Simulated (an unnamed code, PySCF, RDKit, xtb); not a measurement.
# CHBeFO: from the formula to a structure, part 2 of 2

Task: start from the formula CHBeFO, draw up candidate structures, narrow them down in stages, and characterise the one that lies lowest at 298.15 K.

xtb, the unnamed code and PySCF; isolated molecules. The steps go on from the part before.

## 12. Frequencies after a tight-binding relaxation (GFN2-xTB)

start.xyz reads:

```xyz
5
c926a
C      1.320296    -0.519433    -0.686029
Be     1.451073     1.112272    -0.976355
F      1.752797     2.471526    -1.158129
O      0.227247    -0.023379    -1.127711
H      1.327967    -1.617038    -0.460789
```

Run with:

```console
xtb start.xyz --gfn 2 --ohess tight
```

The program printed, cut to the lines that bear on the results:

```text
* xtb version 6.7.1
[...]
          :  # basis functions                  17          :
[...]
          :  # electrons                        20          :
[...]
          :  Hamiltonian                  GFN2-xTB          :
[...]
          :  net charge                          0          :
          :  unpaired electrons                  0          :
[...]
   *** convergence criteria satisfied after 18 iterations ***
[...]
   *** GEOMETRY OPTIMIZATION CONVERGED AFTER 10 ITERATIONS ***
[...]
   *** convergence criteria satisfied after 3 iterations ***
[...]
         ::                     SUMMARY                     ::
         :::::::::::::::::::::::::::::::::::::::::::::::::::::
         :: total energy             -12.140809082940 Eh    ::
         :: gradient norm              0.000062265473 Eh/a0 ::
         :: HOMO-LUMO gap              2.334982692912 eV    ::
         ::.................................................::
         :: SCC energy               -12.219336954044 Eh    ::
         :: -> isotropic ES           -0.019939712348 Eh    ::
         :: -> anisotropic ES         -0.000604530159 Eh    ::
         :: -> anisotropic XC         -0.000289792042 Eh    ::
         :: -> dispersion             -0.001286019124 Eh    ::
         :: repulsion energy           0.078527871104 Eh    ::
         :: add. restraining           0.000000000000 Eh    ::
         :: total charge              -0.000000000000 e     ::
         :::::::::::::::::::::::::::::::::::::::::::::::::::::
[...]
        10        2.0000           -0.3973926             -10.8136 (HOMO)
        11                         -0.3115837              -8.4786 (LUMO)
[...]
     #   Z          covCN         q      C6AA      α(0)
     1   6          2.620     0.007    27.852     8.632
     2   4          2.232     0.652    12.365     8.118
     3   9          0.668    -0.406    13.622     4.357
     4   8          1.578    -0.322    19.443     5.950
     5   1          0.923     0.069     2.100     2.266
[...]
          | TOTAL ENERGY              -12.140809082929 Eh   |
          | TOTAL ENTHALPY            -12.114496950424 Eh   |
          | TOTAL FREE ENERGY         -12.146370013713 Eh   |
          | GRADIENT NORM               0.000062247679 Eh/α |
[...]
```

## 13. Electronic excitations (TD-CAM-B3LYP/def2-SVPD)

An in-house driver calls PySCF's response routines at TD-CAM-B3LYP/def2-SVPD; it has no typed input.

The program printed:

```text
coarse grid: 4944 points
cycle   1  E = -228.1648499362  dE =  4.241e-01  |g| = 8.205e-01  |ddm| = 3.129e+00
cycle   2  E = -227.9560077915  dE =  2.088e-01  |g| = 1.397e+00  |ddm| = 1.531e+00
cycle   3  E = -228.3036366595  dE = -3.476e-01  |g| = 9.098e-02  |ddm| = 8.990e-01
cycle   4  E = -228.3043037782  dE = -6.671e-04  |g| = 7.550e-02  |ddm| = 1.056e-01
cycle   5  E = -228.3053085365  dE = -1.005e-03  |g| = 4.862e-03  |ddm| = 5.211e-02
cycle   6  E = -228.3053183683  dE = -9.832e-06  |g| = 1.171e-03  |ddm| = 9.983e-03
final grid: 50424 points
cycle   7  E = -228.3333838543  dE = -4.174e-05  |g| = 4.052e-03  |ddm| = 6.067e-02
cycle   8  E = -228.3333820125  dE =  1.842e-06  |g| = 5.404e-03  |ddm| = 7.939e-03
cycle   9  E = -228.3333869679  dE = -4.955e-06  |g| = 6.958e-04  |ddm| = 3.604e-03
cycle  10  E = -228.3333870434  dE = -7.550e-08  |g| = 3.417e-04  |ddm| = 7.264e-04
cycle  11  E = -228.3333870640  dE = -2.060e-08  |g| = 1.061e-04  |ddm| = 2.894e-04
cycle  12  E = -228.3333870663  dE = -2.293e-09  |g| = 1.507e-05  |ddm| = 1.170e-04
cycle  13  E = -228.3333870664  dE = -1.421e-10  |g| = 4.713e-06  |ddm| = 3.448e-05
converged SCF energy = -228.3333870664

Static polarisability (au): isotropic 26.851, principal 20.936 26.557 33.062

Singlet excitations
state   eV       nm        f      main configurations
  1   3.1472    394.0   0.00273   H->L 0.98
  2   6.8209    181.8   0.01865   H->L+1 0.91
  3   7.3242    169.3   0.01458   H->L+3 0.67, H->L+6 0.26
  4   7.6928    161.2   0.04375   H->L+2 0.88
  5   7.8523    157.9   0.01426   H-5->L 0.52, H-3->L 0.32, H-2->L 0.08
  6   7.9908    155.2   0.06288   H->L+4 0.85
  7   8.4968    145.9   0.01439   H-1->L 0.98
  8   8.5279    145.4   0.00000   H-2->L 0.88

Triplet excitations (Tamm-Dancoff, eV): 2.2069 5.9696 6.4274
```

The roots found:

| excited state | energy (eV) | strength |
| --- | --- | --- |
| 1 | 3.147 | 0.0027 |
| 2 | 6.821 | 0.0186 |
| 3 | 7.324 | 0.0146 |
| 4 | 7.693 | 0.0437 |
| 5 | 7.852 | 0.0143 |
| 6 | 7.991 | 0.0629 |
| 7 | 8.497 | 0.0144 |
| 8 | 8.528 | 0.0000 |

## 14. NMR shieldings (GIAO PBE0/pcSseg-1)

An in-house driver calls PySCF's response routines at GIAO PBE0/pcSseg-1; it has no typed input.

The program printed:

```text
coarse grid: 4944 points
cycle   1  E = -228.1521337386  dE =  4.068e-01  |g| = 8.016e-01  |ddm| = 2.013e+00
cycle   2  E = -227.8108228824  dE =  3.413e-01  |g| = 1.601e+00  |ddm| = 1.212e+00
cycle   3  E = -228.2649910681  dE = -4.542e-01  |g| = 1.491e-01  |ddm| = 8.287e-01
cycle   4  E = -228.2679905913  dE = -3.000e-03  |g| = 7.915e-02  |ddm| = 1.046e-01
cycle   5  E = -228.2690042826  dE = -1.014e-03  |g| = 9.964e-03  |ddm| = 3.916e-02
cycle   6  E = -228.2690264849  dE = -2.220e-05  |g| = 2.754e-03  |ddm| = 8.710e-03
cycle   7  E = -228.2690280407  dE = -1.556e-06  |g| = 4.141e-04  |ddm| = 1.887e-03
final grid: 50424 points
cycle   8  E = -228.2947521862  dE = -3.740e-05  |g| = 1.181e-02  |ddm| = 1.450e-02
cycle   9  E = -228.2946788423  dE =  7.334e-05  |g| = 2.323e-02  |ddm| = 1.563e-02
cycle  10  E = -228.2947756206  dE = -9.678e-05  |g| = 1.843e-03  |ddm| = 1.097e-02
cycle  11  E = -228.2947761705  dE = -5.499e-07  |g| = 3.820e-04  |ddm| = 9.919e-04
cycle  12  E = -228.2947761892  dE = -1.868e-08  |g| = 1.263e-04  |ddm| = 2.395e-04
cycle  13  E = -228.2947761925  dE = -3.308e-09  |g| = 1.995e-05  |ddm| = 9.778e-05
cycle  14  E = -228.2947761926  dE = -1.045e-10  |g| = 2.963e-06  |ddm| = 1.637e-05
converged SCF energy = -228.2947761926

GIAO shielding tensors (ppm)
atom      isotropic    diamagn.    paramagn.     s11        s22        s33       span
  0 C     -200.572     253.122    -453.693   -587.051   -123.263    108.599    695.649
  1 Be     104.512     146.468     -41.957     89.805    105.715    118.015     28.209
  2 F      349.729     472.358    -122.630    241.956    397.248    409.982    168.026
  3 O     -556.482     395.126    -951.607  -1612.754   -482.927    426.236   2038.990
  4 H       15.725      28.767     -13.042      1.131     22.505     23.539     22.408
```

Isotropic shieldings (absolute, not shifts):

| atoms | shielding (ppm) |
| --- | --- |
| C1 | -200.6 |
| Be2 | 104.5 |
| F3 | 349.7 |
| O4 | -556.5 |
| H5 | 15.72 |

## 15. The cation at the same geometry (PBE0/def2-TZVPD)

input.yaml reads:

```yaml
crystal:
  periodic: [false, false, false]
  atoms:
    - {symbol: C, position_ang: [1.320296, -0.519433, -0.686029]}
    - {symbol: Be, position_ang: [1.451073, 1.112272, -0.976355]}
    - {symbol: F, position_ang: [1.752797, 2.471526, -1.158129]}
    - {symbol: O, position_ang: [0.227247, -0.023379, -1.127711]}
    - {symbol: H, position_ang: [1.327967, -1.617038, -0.460789]}
basis:
  gaussian: {orbitals: def2-TZVPD}
total_charge: 1
magnetization: {spin_polarized: true, initial_magnetization: 1}
hamiltonian: {xc: {name: PBE0}}
```

Run with:

```console
dft run input.yaml --threads 1 --pin off --max-ram 2610MiB --events-out events.jsonl --progress --plain --runs-dir runs
```

The program printed:

```text
Warning: RAYON_NUM_THREADS=1 ignored (pool sized by the plan → 1); use --threads N
[... 2 set-up lines as earlier in the session ...]
  parameter a = 0.25
  parameter kappa = 0.804
  parameter beta = 0.06672455060314922
  exchange = (1 - a)*pbe_x(kappa = kappa, mu = beta*pi^2/3) + a*exact_x
  correlation = pbe_c(beta = beta)
763 factors; their error is unknown
mean field evaluation 1: about -6192.4441 eV, gradient 6.5e1 eV
mean field evaluation 2: about -6084.9549 eV, gradient 1.6e2 eV
mean field evaluation 4: about -6203.4096 eV, gradient 2.1e1 eV
mean field evaluation 8: about -6204.9376 eV, gradient 1.0e-1 eV
mean field evaluation 16: about -6204.9456 eV, gradient 3.2e-3 eV
mean field -6204.94559278 eV, -228.0275446717 hartree, gradient 4.5e-5 eV, S^2 0.754663; 0 other end points of the search recorded, 0 dependent functions left out
reference -6204.94563713 eV, -228.0275463014 hartree; 14, 13 occupied and 134, 135 virtual orbitals, 763 factors
Total energy: -6204.94563713 eV, -228.0275463014 hartree
```

It took 5.4 s on 1 thread of Arm Neoverse V2, shared host.

Difference from the parent: 10.57 eV.

## 16. The anion at the same geometry (PBE0/def2-TZVPD)

input.yaml reads:

```yaml
crystal:
  periodic: [false, false, false]
  atoms:
    - symbol: C
      position_ang: [1.320296, -0.519433, -0.686029]
    - symbol: Be
      position_ang: [1.451073, 1.112272, -0.976355]
    - symbol: F
      position_ang: [1.752797, 2.471526, -1.158129]
    - symbol: O
      position_ang: [0.227247, -0.023379, -1.127711]
    - symbol: H
      position_ang: [1.327967, -1.617038, -0.460789]
basis:
  gaussian:
    orbitals: def2-TZVPD
magnetization:
  spin_polarized: true
  initial_magnetization: 1
total_charge: -1
scf:
  lower_state_search: off
hamiltonian:
  xc: {name: PBE0}
```

Run with:

```console
dft run input.yaml --threads 1 --pin off --max-ram 2610MiB --events-out events.jsonl --progress --plain --runs-dir runs
```

The program printed, cut to the lines that bear on the results:

```text
Warning: RAYON_NUM_THREADS=1 ignored (pool sized by the plan → 1); use --threads N
[... 2 set-up lines as earlier in the session ...]
[...]
763 factors; their error is unknown
[...]
mean field -6215.76158345 eV, -228.4250249973 hartree, gradient 4.9e-6 eV, S^2 0.754678; 0 other end points of the search recorded, 0 dependent functions left out
reference -6215.76162604 eV, -228.4250265623 hartree; 15, 14 occupied and 133, 134 virtual orbitals, 763 factors
Total energy: -6215.76162604 eV, -228.4250265623 hartree
Checks for a lower state left out: stability, starts, cluster_reference, orbital_swaps, neighbouring_geometries, increment
```

Wall time 3.6 s (1 thread of Arm Neoverse V2, shared host).

Parent less the species with the added electron: 0.24 eV.

## 17. The triplet at the same geometry (PBE0/def2-TZVPD)

input.yaml reads:

```yaml
crystal:
  periodic: [false, false, false]
  atoms:
    - {symbol: C, position_ang: [1.320296, -0.519433, -0.686029]}
    - {symbol: Be, position_ang: [1.451073, 1.112272, -0.976355]}
    - {symbol: F, position_ang: [1.752797, 2.471526, -1.158129]}
    - {symbol: O, position_ang: [0.227247, -0.023379, -1.127711]}
    - {symbol: H, position_ang: [1.327967, -1.617038, -0.460789]}
basis:
  gaussian:
    orbitals: def2-TZVPD
magnetization:
  spin_polarized: true
  initial_magnetization: 2
hamiltonian:
  xc: {name: PBE0}
```

Run with:

```console
dft run input.yaml --threads 1 --pin off --max-ram 2610MiB --events-out events.jsonl --progress --plain --runs-dir runs
```

The program printed, cut to the lines that bear on the results:

```text
Warning: RAYON_NUM_THREADS=1 ignored (pool sized by the plan → 1); use --threads N
[... 7 set-up lines as earlier in the session ...]
763 factors; their error is unknown
mean field evaluation 1: about -6209.2595 eV, gradient 3.5e1 eV
mean field evaluation 2: about -6204.5703 eV, gradient 5.4e1 eV
mean field evaluation 4: about -6213.3631 eV, gradient 2.0e0 eV
mean field evaluation 8: about -6213.3796 eV, gradient 1.6e-1 eV
mean field evaluation 16: about -6213.3944 eV, gradient 3.4e-4 eV
mean field -6213.39436548 eV, -228.3380313413 hartree, gradient 2.5e-5 eV, S^2 2.008623; 0 other end points of the search recorded, 0 dependent functions left out
reference -6213.39441721 eV, -228.3380332426 hartree; 15, 13 occupied and 133, 135 virtual orbitals, 763 factors
Total energy: -6213.39441721 eV, -228.3380332426 hartree
```

It took 5.1 s on 1 thread of Arm Neoverse V2, shared host.

It lies 2.12 eV above the singlet.

## 18. Stability of the closed-shell solution (PBE0/def2-SVP)

run.py reads:

```python
# [F][Be-]1[CH+][O]1
from pyscf import gto, dft

molecule = gto.M(
    atom='''
C      1.320296    -0.519433    -0.686029
Be     1.451073     1.112272    -0.976355
F      1.752797     2.471526    -1.158129
O      0.227247    -0.023379    -1.127711
H      1.327967    -1.617038    -0.460789
''',
    max_memory=1860,
    basis='def2-svp',
    verbose=3,
)

mf = dft.RKS(molecule, xc='pbe0')
mf = mf.density_fit(auxbasis='def2-universal-jkfit')
mf.max_cycle = 100
mf.grids.level = 3
mf.kernel()
if not mf.converged:
    mf = mf.newton().run(mf.mo_coeff, mf.mo_occ)

energy = mf.e_tot
print('Final energy', energy)
mo_i, mo_e, stable_i, stable_e = mf.stability(internal=True, external=True, return_status=True)
print('stable: internal', stable_i, 'external', stable_e)
```

Run with:

```console
OMP_NUM_THREADS=1 python run.py
```

The program printed:

```text
converged SCF energy = -228.137011427294
Final energy -228.13701142729394
<class 'pyscf.df.df_jk.DFRKS'> wavefunction is stable in the internal stability analysis
<class 'pyscf.df.df_jk.DFRKS'> wavefunction is stable in the real -> complex stability analysis
<class 'pyscf.df.df_jk.DFRKS'> wavefunction is stable in the RHF/RKS -> UHF/UKS stability analysis
stable: internal True external True
```

## 19. What came out

What follows sums up all 2 parts.

```
                                                       quantity                                                                     value
                                         lowest structure found                                           [F][Be]1[CH][O]1 ‡, singlet, Cs
                                                         funnel  23 starts, 16 minima at GFN2-xTB, 10 screening runs, 3 relaxed, 1 ranked
harmonic wavenumbers, lowest and highest (BLYP-D3(BJ)/def2-SVP)                                                         301 and 2895 cm⁻¹
                            rotational constants, same geometry                                                1.327, 0.1643, 0.1462 cm⁻¹
                                dipole moment (PBE0/def2-TZVPD)                                                                    2.94 D
                                  HOMO energy (PBE0/def2-TZVPD)                                                                  -7.84 eV
                                  LUMO energy (PBE0/def2-TZVPD)                                                                  -2.53 eV
                                HOMO–LUMO gap (PBE0/def2-TZVPD)                                                                   5.32 eV
                     lowest excitation (TD-CAM-B3LYP/def2-SVPD)                                                       3.15 eV (f = 0.003)
                   strongest of the states computed, same level                                                       7.99 eV (f = 0.063)
            lowest triplet excitation, same level, Tamm-Dancoff                                                                   2.21 eV
                                     vertical ionisation energy                                                                  10.57 eV
                                     vertical electron affinity                                                                   0.24 eV
                                  vertical triplet less singlet                                                                  +2.12 eV
```

In words: The search ends on `[F][Be]1[CH][O]1` ‡. Only this structure reached the final ranking, so no rival was compared at the last level. Lowest found is not proven lowest: the search is finite, and each finalist counts with one conformer.

‡ marks the bonded skeleton alone, with all bonds drawn single: no Lewis structure was assigned that passes a check against the bond lengths.
